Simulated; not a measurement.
# CsBH4: a closer look at a trial structure

Program: an electronic-structure code. Level of theory: DFT PBE, scalar-relativistic, plane waves, PAW. These are calculated values, not measurements.

## Step 1: The system as given

It takes space group P4/mmm (No. 123, tetragonal). The conventional cell has a = 5.746 Å, b = 5.746 Å, c = 23.800 Å, α = 90.00°, β = 90.00°, γ = 90.00°. Cs (site symmetry 4/mmm) is surrounded by 4 H at 2.77 Å. B (site symmetry 4/mmm) has 4 H at 1.30 Å as nearest neighbours. H (site symmetry m2m) is surrounded by 1 B at 1.30 Å.

Coordinates:

```
Cs B H
1.0
     5.74617    0.00000    0.00000
     0.00000    5.74617    0.00000
     0.00000    0.00000   23.80000
Cs B H
1 1 4
Cartesian
  0.0000 0.0000 7.0000
  2.8731 2.8731 7.0000
  3.7902 3.7902 7.0000
  1.9559 1.9559 7.0000
  1.9559 3.7902 7.0000
  3.7902 1.9559 7.0000
```

The cell was relaxed beforehand at this level, from an invented guess; it needn't be the stable form of this composition. At a tolerance of 0.05 Å it has layer group p4/mmm (No. 61); it has 5.50 Å²/atom, an uncorrected energy of +0.52 eV/atom over the elements.

Only a and b are periodic; c spans vacuum, so the box's volume, pressure and space group aren't properties of the sheet.

## Step 2: Static run: bands, density of states and charges

input.yaml reads:

```yaml
crystal:
  lattice:
    - [5.7461653845, 0.0, 0.0]
    - [0.0, 5.7461653845, 0.0]
    - [0.0, 0.0, 23.8]
  atoms:
    - { symbol: Cs, position: [0.0, 0.0, 0.2941176471] }
    - { symbol: B, position: [0.5, 0.5, 0.2941176471] }
    - { symbol: H, position: [0.6596121886, 0.6596121886, 0.2941176471] }
    - { symbol: H, position: [0.3403878114, 0.3403878114, 0.2941176471] }
    - { symbol: H, position: [0.3403878114, 0.6596121886, 0.2941176471] }
    - { symbol: H, position: [0.6596121886, 0.3403878114, 0.2941176471] }
  periodic: [true, true, false]
basis:
  ecutwfc: 420
kpoints:
  mp_grid: { grid: [8, 8, 1] }
  band_path:
    path: [[0.0, 0.0, 0.0], [0.0, 0.5, 0.0], [0.5, 0.5, 0.0], [0.0, 0.0, 0.0]]
    npoints: 14
hamiltonian:
  xc: pbe
scf:
  occupations: { method: gaussian, width: 0.1 }
  n_extra_bands: 15
output:
  forces: true
  stress: true
  eigenvalues: true
  populations: true
  dos: { projected: true, de: 0.02, nscf_kmesh: { grid: [10, 10, 1] } }
  bader: true
  write_density: true
  write_potential: true
  elf: true
  volumetric_format: npy
```

The run is started by

```sh
$ dft run input.yaml --threads 1 --pin off --max-ram 2048MiB --backend cpu --events-out ev --progress --plain --runs-dir out
```

**Question.** How long does this run take on 1 thread of Intel Xeon 6975P-C (Granite Rapids), shared host, and how much memory does it need?

About 2 min, with a peak of 0.95 GiB.
